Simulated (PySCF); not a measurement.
# C₂H₅GaO: NMR shifts at several levels of theory

How much do the NMR shifts of C₂H₅GaO (`C=C[O][GaH2]`) depend on the level of theory, and what does each level cost?

Computed with PySCF 2.14.0, with density-fitted response routines of our own, on a single molecule in the gas phase. Atoms are numbered from 0 throughout.

1 further run of the same task is left out (for a known fault of the program). Runs told in other sessions of the task aren't counted.

## Step 1: The molecule as given

9 atoms, charge 0, multiplicity 1; geometry from: GFN2-xTB. The atoms were then displaced at random by about 0.01 Å, so the start is not that level's minimum.

Bonds of the start (Å): C0–C1 1.29, C1–O2 1.35, O2–Ga3 1.76, C0–H4 1.09, C0–H5 1.08, C1–H6 1.08, Ga3–H7 1.52, Ga3–H8 1.57.

## Step 2: Optimising the geometry at PBE0-D3(BJ)/def2-SVP

What the job is given:

```
{"job": {"xc": "PBE0", "basis": "def2-SVP", "d3": "d3bj", "grid": 1, "shake": 0.01, "kind": "geom"}, "charge": 0, "multiplicity": 1}
C     -1.572470    -0.461420     0.472910
C     -0.514200    -0.982960    -0.057680
O      0.651940    -0.336170    -0.236510
Ga     1.719990     1.060280    -0.243070
H     -1.595420     0.587460     0.780610
H     -2.501180    -0.998310     0.582980
H     -0.473350    -2.013250    -0.388930
H      3.138330     0.605480    -0.542930
H      1.204180     2.521720     0.026120
```

The run is started by

```sh
> OMP_NUM_THREADS=1 python probes_run.py task.json out
```

The driver reads the jobs from task.json and runs them one after another.

What it wrote:

```text
step   0  E = -2078.47819974  max force = 0.049263
step   1  E = -2078.48456593  max force = 0.008264
step   2  E = -2078.48515397  max force = 0.012472
step   3  E = -2078.48653067  max force = 0.011878
step   4  E = -2078.48711179  max force = 0.004737
step   5  E = -2078.48736540  max force = 0.002566
step   6  E = -2078.48753474  max force = 0.003752
step   7  E = -2078.48755363  max force = 0.005917
step   8  E = -2078.48784082  max force = 0.001112
step   9  E = -2078.48788682  max force = 0.000640
step  10  E = -2078.48791724  max force = 0.000522
step  11  E = -2078.48792282  max force = 0.000338
optimisation converged
```

Wall time 46 s (1 thread of Arm Neoverse V1, shared host); peak memory 0.41 GiB.

Relaxation path:

```csv
step,energy from step 0 (eV),largest force component (eV/Å)
0,0.0000,2.5332
1,-0.1732,0.4250
2,-0.1892,0.6413
3,-0.2267,0.6108
4,-0.2425,0.2436
5,-0.2494,0.1319
6,-0.2540,0.1929
7,-0.2545,0.3043
8,-0.2623,0.0572
9,-0.2636,0.0329
10,-0.2644,0.0268
11,-0.2646,0.0174
```

Close pairs (by a distance rule), those that changed most:

```csv
bond,before (Å),after (Å),change (Å)
O2–Ga3,1.758,1.805,+0.047
C0–C1,1.294,1.338,+0.044
Ga3–H7,1.519,1.555,+0.036
C1–H6,1.083,1.099,+0.016
Ga3–H8,1.573,1.560,-0.013
C0–H5,1.078,1.091,+0.012
C1–O2,1.345,1.339,-0.006
C0–H4,1.093,1.094,+0.001
```

The next job starts from the end point, and lists it.

```csv
at the end point,value
point group (found at 0.08 Å tolerance),C1
"rotational constants (GHz, main isotopes)","16.069, 2.496, 2.208"
dipole moment (D),1.28
```

## Step 3: NMR shieldings: PBE0/pcSseg-2

What the job is given:

```
{"job": {"kind": "nmr", "xc": "PBE0", "basis": "pcSseg-2", "pop": false}, "charge": 0, "multiplicity": 1}
C     -1.398223    -0.341457     0.564172
C     -0.465008    -0.970308    -0.159803
O      0.840771    -0.677822    -0.216774
Ga     1.605503     0.957329    -0.236359
H     -1.157257     0.509395     1.208492
H     -2.433002    -0.685075     0.534287
H     -0.733084    -1.843120    -0.772192
H      3.144346     0.869159    -0.029254
H      0.653978     2.164818    -0.499088
```

With the program's defaults for keys left out, this is: GIAO PBE0/pcSseg-2 NMR shielding, non-relativistic, gas phase.

What it wrote:

```text
coarse grid: 35320 points
cycle   1  E = -2078.7890321212  dE = -2.044e-01  |g| = 1.295e+00  |ddm| = 2.063e+00
cycle   2  E = -2078.3272807982  dE =  4.618e-01  |g| = 2.141e+00  |ddm| = 1.409e+00
cycle   3  E = -2078.9159475134  dE = -5.887e-01  |g| = 3.884e-01  |ddm| = 1.162e+00
cycle   4  E = -2078.9427415593  dE = -2.679e-02  |g| = 1.418e-01  |ddm| = 2.612e-01
cycle   5  E = -2078.9459255936  dE = -3.184e-03  |g| = 2.485e-02  |ddm| = 8.778e-02
cycle   6  E = -2078.9460582784  dE = -1.327e-04  |g| = 1.168e-02  |ddm| = 2.098e-02
cycle   7  E = -2078.9460843252  dE = -2.605e-05  |g| = 1.557e-03  |ddm| = 6.417e-03
cycle   8  E = -2078.9460847671  dE = -4.419e-07  |g| = 4.181e-04  |ddm| = 1.277e-03
final grid: 73776 points
cycle   9  E = -2078.9461132161  dE = -2.947e-08  |g| = 5.017e-04  |ddm| = 1.535e-03
cycle  10  E = -2078.9461131842  dE =  3.190e-08  |g| = 6.652e-04  |ddm| = 6.148e-04
cycle  11  E = -2078.9461132658  dE = -8.152e-08  |g| = 1.012e-04  |ddm| = 3.348e-04
cycle  12  E = -2078.9461132677  dE = -1.904e-09  |g| = 1.503e-05  |ddm| = 6.327e-05
cycle  13  E = -2078.9461132677  dE = -4.457e-11  |g| = 6.708e-06  |ddm| = 1.335e-05
converged SCF energy = -2078.9461132677

GIAO shielding tensors (ppm)
atom      isotropic    diamagn.    paramagn.     s11        s22        s33       span
  0 C       89.097     255.988    -166.891     -5.714    121.415    151.590    157.304
  1 C       16.153     248.020    -231.867    -97.164     45.550    100.073    197.237
  2 O      101.604     386.843    -285.240    -51.295     91.989    264.117    315.412
  3 Ga    1365.885    2639.719   -1273.833   1170.968   1310.779   1615.909    444.941
  4 H       27.003      32.783      -5.779     24.032     26.082     30.895      6.862
  5 H       27.184      30.003      -2.819     25.662     25.888     30.000      4.338
  6 H       24.021      29.297      -5.276     21.166     24.203     26.693      5.527
  7 H       25.822      27.823      -2.001     20.143     20.514     36.809     16.666
  8 H       25.560      28.402      -2.842     20.104     21.069     35.507     15.403
```

Run time: 26 s. Hardware: 1 thread of Arm Neoverse V1, shared host; peak memory 1.1 GiB.

The references, computed at this level on geometries of the same kind, shield at (ppm): ¹H TMS 31.25, ¹³C TMS 184.1, ¹⁷O H2O 328.2, ⁷¹Ga GaH4- 1718. Their shielding less the atom's gives the shift. The references are single molecules in the gas phase, so shifts against H2O, NH3, PH3, H3PO4 or CFCl3 are not on the usual liquid scales and can be off by tens of ppm. Shifts against hydride references such as AlH4− lie on their own scale. Atoms listed in one row are averaged.

```csv
atoms,environment,σ (ppm),δ (ppm)
C1,alkene carbon bearing oxygen,16.2,168.0
C0,β carbon of an enol-ether or enamine type C=C,89.1,95.0
H6,hydrogen on an alkene carbon bearing oxygen,24.02,7.22
"H7, H8",hydrogen on a Ga bonded to O,25.69,5.55
H4,hydrogen on a β carbon of an enol-ether or enamine type C=C,27.00,4.24
H5,hydrogen on a β carbon of an enol-ether or enamine type C=C,27.18,4.06
O2,"oxygen bonded to C, Ga",101.6,226.5
Ga3,"Ga bonded to O, 2 H",1366,352
```

## Step 4: Shielding tensors: mPW1PW91/pcSseg-2

Settings changed since step 3:

```diff
@@ -1,2 +1,2 @@
-{"job": {"kind": "nmr", "xc": "PBE0", "basis": "pcSseg-2", "pop": false}, "charge": 0, "multiplicity": 1}
+{"job": {"kind": "nmr", "xc": "mPW1PW91", "basis": "pcSseg-2", "pop": false}, "charge": 0, "multiplicity": 1}
 C     -1.398223    -0.341457     0.564172
```

With the program's defaults for keys left out, this is: GIAO mPW1PW91/pcSseg-2 NMR shielding, non-relativistic, gas phase.

What it wrote:

```text
coarse grid: 35320 points
cycle   1  E = -2079.3402387650  dE = -2.010e-01  |g| = 1.289e+00  |ddm| = 2.056e+00
cycle   2  E = -2078.8631608242  dE =  4.771e-01  |g| = 2.150e+00  |ddm| = 1.439e+00
cycle   3  E = -2079.4683089627  dE = -6.051e-01  |g| = 3.898e-01  |ddm| = 1.192e+00
cycle   4  E = -2079.4953128789  dE = -2.700e-02  |g| = 1.437e-01  |ddm| = 2.631e-01
cycle   5  E = -2079.4985825847  dE = -3.270e-03  |g| = 2.454e-02  |ddm| = 8.916e-02
cycle   6  E = -2079.4987098364  dE = -1.273e-04  |g| = 1.177e-02  |ddm| = 2.070e-02
cycle   7  E = -2079.4987364979  dE = -2.666e-05  |g| = 1.615e-03  |ddm| = 6.513e-03
cycle   8  E = -2079.4987369742  dE = -4.764e-07  |g| = 3.898e-04  |ddm| = 1.323e-03
final grid: 73776 points
cycle   9  E = -2079.4987541781  dE = -3.372e-08  |g| = 4.709e-04  |ddm| = 1.619e-03
cycle  10  E = -2079.4987541447  dE =  3.341e-08  |g| = 6.536e-04  |ddm| = 5.639e-04
cycle  11  E = -2079.4987542196  dE = -7.490e-08  |g| = 1.080e-04  |ddm| = 3.216e-04
cycle  12  E = -2079.4987542219  dE = -2.264e-09  |g| = 1.552e-05  |ddm| = 6.985e-05
cycle  13  E = -2079.4987542219  dE = -5.275e-11  |g| = 6.766e-06  |ddm| = 1.390e-05
converged SCF energy = -2079.4987542219

GIAO shielding tensors (ppm)
atom      isotropic    diamagn.    paramagn.     s11        s22        s33       span
  0 C       88.307     256.092    -167.785     -6.899    120.767    151.052    157.951
  1 C       15.516     248.020    -232.504    -98.149     45.116     99.580    197.729
  2 O      102.366     386.690    -284.324    -49.969     92.990    264.078    314.047
  3 Ga    1363.341    2640.177   -1276.836   1169.635   1307.837   1612.551    442.916
  4 H       27.066      32.802      -5.736     24.114     26.128     30.956      6.842
  5 H       27.238      30.015      -2.778     25.729     25.950     30.034      4.305
  6 H       24.098      29.303      -5.205     21.255     24.280     26.758      5.503
  7 H       25.877      27.845      -1.968     20.203     20.570     36.857     16.654
  8 H       25.622      28.468      -2.847     20.170     21.125     35.570     15.400
```

Wall time 26 s (1 thread of Arm Neoverse V1, shared host); peak memory 1 GiB.

Key values: δ C1 168.0, C0 95.2, O2 224.7, Ga3 347, H6 7.20, H7 5.54 ppm (means over like atoms).

## Step 5: Shielding tensors: WP04/pcSseg-2

Settings changed since step 4:

```diff
@@ -1,2 +1,2 @@
-{"job": {"kind": "nmr", "xc": "mPW1PW91", "basis": "pcSseg-2", "pop": false}, "charge": 0, "multiplicity": 1}
+{"job": {"kind": "nmr", "xc": "WP04", "basis": "pcSseg-2", "pop": false}, "charge": 0, "multiplicity": 1}
 C     -1.398223    -0.341457     0.564172
```

With the program's defaults for keys left out, this is: GIAO WP04/pcSseg-2 NMR shielding, non-relativistic, gas phase.

What it wrote:

```text
coarse grid: 35320 points
cycle   1  E = -2093.3230907437  dE = -1.807e-01  |g| = 1.114e+00  |ddm| = 2.031e+00
cycle   2  E = -2091.7060162630  dE =  1.617e+00  |g| = 2.726e+00  |ddm| = 2.303e+00
cycle   3  E = -2093.4899112796  dE = -1.784e+00  |g| = 4.188e-01  |ddm| = 2.099e+00
cycle   4  E = -2093.5040656842  dE = -1.415e-02  |g| = 3.490e-01  |ddm| = 4.403e-01
cycle   5  E = -2093.5348879738  dE = -3.082e-02  |g| = 4.708e-02  |ddm| = 2.338e-01
cycle   6  E = -2093.5353090828  dE = -4.211e-04  |g| = 1.945e-02  |ddm| = 3.566e-02
cycle   7  E = -2093.5353918231  dE = -8.274e-05  |g| = 3.584e-03  |ddm| = 1.369e-02
cycle   8  E = -2093.5353942136  dE = -2.391e-06  |g| = 4.699e-04  |ddm| = 2.316e-03
final grid: 73776 points
cycle   9  E = -2093.5354112974  dE = -5.728e-08  |g| = 5.577e-04  |ddm| = 2.343e-03
cycle  10  E = -2093.5354111143  dE =  1.831e-07  |g| = 1.026e-03  |ddm| = 9.935e-04
cycle  11  E = -2093.5354113632  dE = -2.490e-07  |g| = 2.087e-04  |ddm| = 6.878e-04
cycle  12  E = -2093.5354113725  dE = -9.294e-09  |g| = 3.748e-05  |ddm| = 1.235e-04
cycle  13  E = -2093.5354113728  dE = -2.442e-10  |g| = 9.498e-06  |ddm| = 2.292e-05
converged SCF energy = -2093.5354113728

GIAO shielding tensors (ppm)
atom      isotropic    diamagn.    paramagn.     s11        s22        s33       span
  0 C       76.528     255.643    -179.115    -19.350    108.003    140.931    160.280
  1 C        5.927     247.934    -242.007   -106.686     35.549     88.918    195.604
  2 O      108.041     389.587    -281.545    -28.878     99.376    253.626    282.505
  3 Ga    1399.879    2645.602   -1245.724   1221.710   1328.866   1649.061    427.351
  4 H       27.627      33.248      -5.620     24.845     26.577     31.460      6.614
  5 H       27.675      30.261      -2.586     26.323     26.453     30.251      3.928
  6 H       24.791      29.545      -4.754     22.062     24.972     27.339      5.277
  7 H       26.857      28.660      -1.803     21.316     21.601     37.654     16.338
  8 H       26.634      29.327      -2.693     21.264     22.132     36.506     15.242
```

Wall time 26 s (1 thread of Arm Neoverse V1, shared host); peak memory 1 GiB.

Key values: δ C1 166.2, C0 95.6, O2 206.0, Ga3 267, H6 6.82, H7 4.87 ppm (means over like atoms).

## Step 6: Shielding tensors: B97-2/pcSseg-2

Settings changed since step 5:

```diff
@@ -1,2 +1,2 @@
-{"job": {"kind": "nmr", "xc": "WP04", "basis": "pcSseg-2", "pop": false}, "charge": 0, "multiplicity": 1}
+{"job": {"kind": "nmr", "xc": "B97-2", "basis": "pcSseg-2", "pop": false}, "charge": 0, "multiplicity": 1}
 C     -1.398223    -0.341457     0.564172
```

Method: GIAO B97-2/pcSseg-2 NMR shielding, non-relativistic, gas phase.

What it wrote:

```text
coarse grid: 35320 points
cycle   1  E = -2079.6723785126  dE = -2.167e-01  |g| = 1.176e+00  |ddm| = 2.059e+00
cycle   2  E = -2079.1197879718  dE =  5.526e-01  |g| = 2.109e+00  |ddm| = 1.507e+00
cycle   3  E = -2079.7868680315  dE = -6.671e-01  |g| = 3.998e-01  |ddm| = 1.284e+00
cycle   4  E = -2079.8153780258  dE = -2.851e-02  |g| = 1.630e-01  |ddm| = 2.849e-01
cycle   5  E = -2079.8198169208  dE = -4.439e-03  |g| = 2.864e-02  |ddm| = 1.035e-01
cycle   6  E = -2079.8199934682  dE = -1.765e-04  |g| = 1.395e-02  |ddm| = 2.426e-02
cycle   7  E = -2079.8200293180  dE = -3.585e-05  |g| = 1.964e-03  |ddm| = 7.508e-03
cycle   8  E = -2079.8200299750  dE = -6.570e-07  |g| = 4.090e-04  |ddm| = 1.451e-03
final grid: 73776 points
cycle   9  E = -2079.8200493456  dE = -5.622e-08  |g| = 4.547e-04  |ddm| = 1.739e-03
cycle  10  E = -2079.8200493215  dE =  2.413e-08  |g| = 6.214e-04  |ddm| = 5.011e-04
cycle  11  E = -2079.8200493777  dE = -5.616e-08  |g| = 9.736e-05  |ddm| = 2.787e-04
cycle  12  E = -2079.8200493794  dE = -1.720e-09  |g| = 1.945e-05  |ddm| = 6.405e-05
cycle  13  E = -2079.8200493795  dE = -7.913e-11  |g| = 7.119e-06  |ddm| = 1.633e-05
converged SCF energy = -2079.8200493795

GIAO shielding tensors (ppm)
atom      isotropic    diamagn.    paramagn.     s11        s22        s33       span
  0 C       90.714     256.219    -165.505     -1.355    122.282    151.215    152.570
  1 C       18.882     248.561    -229.679    -91.274     48.068     99.852    191.126
  2 O      105.379     387.338    -281.958    -43.121     96.444    262.815    305.936
  3 Ga    1377.498    2640.950   -1263.451   1189.569   1318.062   1624.865    435.296
  4 H       27.171      32.942      -5.771     24.249     26.248     31.018      6.768
  5 H       27.344      30.016      -2.672     25.841     26.038     30.153      4.312
  6 H       24.183      29.342      -5.159     21.350     24.436     26.763      5.413
  7 H       26.008      28.002      -1.995     20.359     20.718     36.946     16.587
  8 H       25.750      28.635      -2.884     20.319     21.271     35.662     15.343
```

It took 25 s on 1 thread of Arm Neoverse V1, shared host; peak memory 1 GiB.

This run: δ C1 164.6, C0 92.7, O2 220.9, Ga3 336, H6 7.18, H7 5.48 ppm (means over like atoms).

## Step 7: Shielding tensors: BHandHLYP/pcSseg-2

Settings changed since step 6:

```diff
@@ -1,2 +1,2 @@
-{"job": {"kind": "nmr", "xc": "B97-2", "basis": "pcSseg-2", "pop": false}, "charge": 0, "multiplicity": 1}
+{"job": {"kind": "nmr", "xc": "BHandHLYP", "basis": "pcSseg-2", "pop": false}, "charge": 0, "multiplicity": 1}
 C     -1.398223    -0.341457     0.564172
```

Method: GIAO BHandHLYP/pcSseg-2 NMR shielding, non-relativistic, gas phase.

What it wrote:

```text
coarse grid: 35320 points
cycle   1  E = -2079.1390469691  dE = -2.048e-01  |g| = 1.082e+00  |ddm| = 2.026e+00
cycle   2  E = -2079.0418797658  dE =  9.717e-02  |g| = 1.368e+00  |ddm| = 9.227e-01
cycle   3  E = -2079.2559944451  dE = -2.141e-01  |g| = 1.472e-01  |ddm| = 6.116e-01
cycle   4  E = -2079.2591461015  dE = -3.152e-03  |g| = 8.065e-02  |ddm| = 1.080e-01
cycle   5  E = -2079.2602895470  dE = -1.143e-03  |g| = 7.809e-03  |ddm| = 4.502e-02
cycle   6  E = -2079.2602982840  dE = -8.737e-06  |g| = 3.135e-03  |ddm| = 6.310e-03
final grid: 73776 points
cycle   7  E = -2079.2603074793  dE = -2.573e-07  |g| = 3.128e-03  |ddm| = 3.810e-03
cycle   8  E = -2079.2603072276  dE =  2.517e-07  |g| = 3.355e-03  |ddm| = 3.603e-03
cycle   9  E = -2079.2603095313  dE = -2.304e-06  |g| = 2.489e-04  |ddm| = 1.856e-03
cycle  10  E = -2079.2603095449  dE = -1.360e-08  |g| = 5.851e-05  |ddm| = 1.671e-04
cycle  11  E = -2079.2603095456  dE = -6.958e-10  |g| = 2.682e-05  |ddm| = 4.672e-05
converged SCF energy = -2079.2603095456

GIAO shielding tensors (ppm)
atom      isotropic    diamagn.    paramagn.     s11        s22        s33       span
  0 C       89.031     254.393    -165.362    -10.953    125.523    152.523    163.476
  1 C       15.009     246.213    -231.204   -105.358     46.988    103.397    208.755
  2 O      128.418     388.030    -259.612     -9.922    116.081    279.095    289.017
  3 Ga    1424.473    2639.054   -1214.581   1230.497   1359.385   1683.538    453.042
  4 H       27.260      32.845      -5.585     24.307     26.164     31.309      7.002
  5 H       27.417      30.200      -2.783     25.883     26.005     30.364      4.481
  6 H       24.336      29.540      -5.204     21.394     24.451     27.164      5.770
  7 H       26.281      27.978      -1.697     20.621     20.907     37.317     16.696
  8 H       26.051      28.435      -2.384     20.601     21.568     35.983     15.381
```

It took 25 s on 1 thread of Arm Neoverse V1, shared host; peak memory 1 GiB.

In short: δ C1 169.3, C0 95.2, O2 198.2, Ga3 321, H6 7.11, H7 5.28 ppm (means over like atoms).

## Step 8: Shielding tensors: CAM-B3LYP/pcSseg-2

Settings changed since step 7:

```diff
@@ -1,2 +1,2 @@
-{"job": {"kind": "nmr", "xc": "BHandHLYP", "basis": "pcSseg-2", "pop": false}, "charge": 0, "multiplicity": 1}
+{"job": {"kind": "nmr", "xc": "CAM-B3LYP", "basis": "pcSseg-2", "pop": false}, "charge": 0, "multiplicity": 1}
 C     -1.398223    -0.341457     0.564172
```

Method: GIAO CAM-B3LYP/pcSseg-2 NMR shielding, non-relativistic, gas phase.

What it wrote:

```text
coarse grid: 35320 points
cycle   1  E = -2079.2816976271  dE = -1.870e-01  |g| = 1.306e+00  |ddm| = 2.031e+00
cycle   2  E = -2079.0712567079  dE =  2.104e-01  |g| = 1.840e+00  |ddm| = 1.109e+00
cycle   3  E = -2079.4324069773  dE = -3.612e-01  |g| = 1.970e-01  |ddm| = 7.716e-01
cycle   4  E = -2079.4380969495  dE = -5.690e-03  |g| = 1.067e-01  |ddm| = 1.380e-01
cycle   5  E = -2079.4398925989  dE = -1.796e-03  |g| = 9.939e-03  |ddm| = 5.245e-02
cycle   6  E = -2079.4399033190  dE = -1.072e-05  |g| = 5.046e-03  |ddm| = 8.115e-03
cycle   7  E = -2079.4399087847  dE = -5.466e-06  |g| = 9.339e-04  |ddm| = 3.421e-03
final grid: 73776 points
cycle   8  E = -2079.4399164284  dE = -6.652e-08  |g| = 1.093e-03  |ddm| = 1.420e-03
cycle   9  E = -2079.4399163196  dE =  1.089e-07  |g| = 1.423e-03  |ddm| = 1.209e-03
cycle  10  E = -2079.4399166425  dE = -3.229e-07  |g| = 1.141e-04  |ddm| = 6.481e-04
cycle  11  E = -2079.4399166444  dE = -1.851e-09  |g| = 2.612e-05  |ddm| = 5.550e-05
cycle  12  E = -2079.4399166447  dE = -3.338e-10  |g| = 1.320e-05  |ddm| = 3.618e-05
converged SCF energy = -2079.4399166447

GIAO shielding tensors (ppm)
atom      isotropic    diamagn.    paramagn.     s11        s22        s33       span
  0 C       85.974     254.320    -168.346    -12.898    120.653    150.167    163.064
  1 C       11.033     245.577    -234.544   -108.173     42.832     98.439    206.612
  2 O      108.424     387.596    -279.172    -44.159    101.711    267.719    311.878
  3 Ga    1335.796    2639.292   -1303.495   1117.925   1293.910   1595.554    477.629
  4 H       27.078      32.673      -5.595     24.109     26.112     31.013      6.904
  5 H       27.280      30.376      -3.095     25.773     25.977     30.092      4.319
  6 H       24.104      29.539      -5.435     21.260     24.149     26.903      5.643
  7 H       25.918      27.744      -1.826     20.261     20.592     36.901     16.640
  8 H       25.662      28.139      -2.477     20.233     21.179     35.575     15.342
```

Run time: 36 s. Hardware: 1 thread of Arm Neoverse V1, shared host; peak memory 1.2 GiB.

Key values: δ C1 171.5, C0 96.6, O2 221.3, Ga3 370, H6 7.23, H7 5.55 ppm (means over like atoms).

## Step 9: Shielding tensors: wB97X-D/pcSseg-2

Settings changed since step 8:

```diff
@@ -1,2 +1,2 @@
-{"job": {"kind": "nmr", "xc": "CAM-B3LYP", "basis": "pcSseg-2", "pop": false}, "charge": 0, "multiplicity": 1}
+{"job": {"kind": "nmr", "xc": "wB97X-D", "basis": "pcSseg-2", "pop": false}, "charge": 0, "multiplicity": 1}
 C     -1.398223    -0.341457     0.564172
```

With the program's defaults for keys left out, this is: GIAO wB97X-D/pcSseg-2 NMR shielding, non-relativistic, gas phase.

What it wrote:

```text
coarse grid: 35320 points
cycle   1  E = -2079.2431720526  dE = -1.991e-01  |g| = 1.249e+00  |ddm| = 2.020e+00
cycle   2  E = -2079.1129843267  dE =  1.302e-01  |g| = 1.637e+00  |ddm| = 9.758e-01
cycle   3  E = -2079.3911081637  dE = -2.781e-01  |g| = 1.376e-01  |ddm| = 6.155e-01
cycle   4  E = -2079.3937449931  dE = -2.637e-03  |g| = 7.813e-02  |ddm| = 1.008e-01
cycle   5  E = -2079.3948433030  dE = -1.098e-03  |g| = 1.114e-02  |ddm| = 4.242e-02
cycle   6  E = -2079.3948619037  dE = -1.860e-05  |g| = 5.324e-03  |ddm| = 1.012e-02
cycle   7  E = -2079.3948679251  dE = -6.021e-06  |g| = 9.857e-04  |ddm| = 4.334e-03
final grid: 73776 points
cycle   8  E = -2079.3949942923  dE = -3.005e-06  |g| = 1.156e-03  |ddm| = 3.911e-03
cycle   9  E = -2079.3949943577  dE = -6.549e-08  |g| = 1.132e-03  |ddm| = 1.192e-03
cycle  10  E = -2079.3949945912  dE = -2.335e-07  |g| = 1.456e-04  |ddm| = 5.578e-04
cycle  11  E = -2079.3949945950  dE = -3.803e-09  |g| = 7.283e-05  |ddm| = 1.296e-04
cycle  12  E = -2079.3949945962  dE = -1.214e-09  |g| = 2.392e-05  |ddm| = 7.702e-05
cycle  13  E = -2079.3949945964  dE = -2.078e-10  |g| = 9.037e-06  |ddm| = 3.266e-05
converged SCF energy = -2079.3949945964

GIAO shielding tensors (ppm)
atom      isotropic    diamagn.    paramagn.     s11        s22        s33       span
  0 C       88.257     256.064    -167.806     -9.247    122.271    151.747    160.994
  1 C       15.166     247.631    -232.464   -101.882     46.328    101.053    202.936
  2 O      110.324     386.538    -276.214    -40.692    102.920    268.744    309.436
  3 Ga    1347.792    2639.863   -1292.071   1134.961   1305.041   1603.375    468.414
  4 H       27.096      32.734      -5.638     24.122     26.133     31.033      6.911
  5 H       27.262      30.080      -2.817     25.764     25.948     30.076      4.312
  6 H       24.167      29.356      -5.190     21.360     24.277     26.862      5.503
  7 H       25.937      27.813      -1.876     20.280     20.614     36.917     16.637
  8 H       25.688      28.330      -2.642     20.253     21.184     35.628     15.376
```

Run time: 36 s. Hardware: 1 thread of Arm Neoverse V1, shared host; peak memory 1.1 GiB.

This run: δ C1 169.2, C0 96.2, O2 216.5, Ga3 364, H6 7.19, H7 5.54 ppm (means over like atoms).

[end of part 1 of 2]
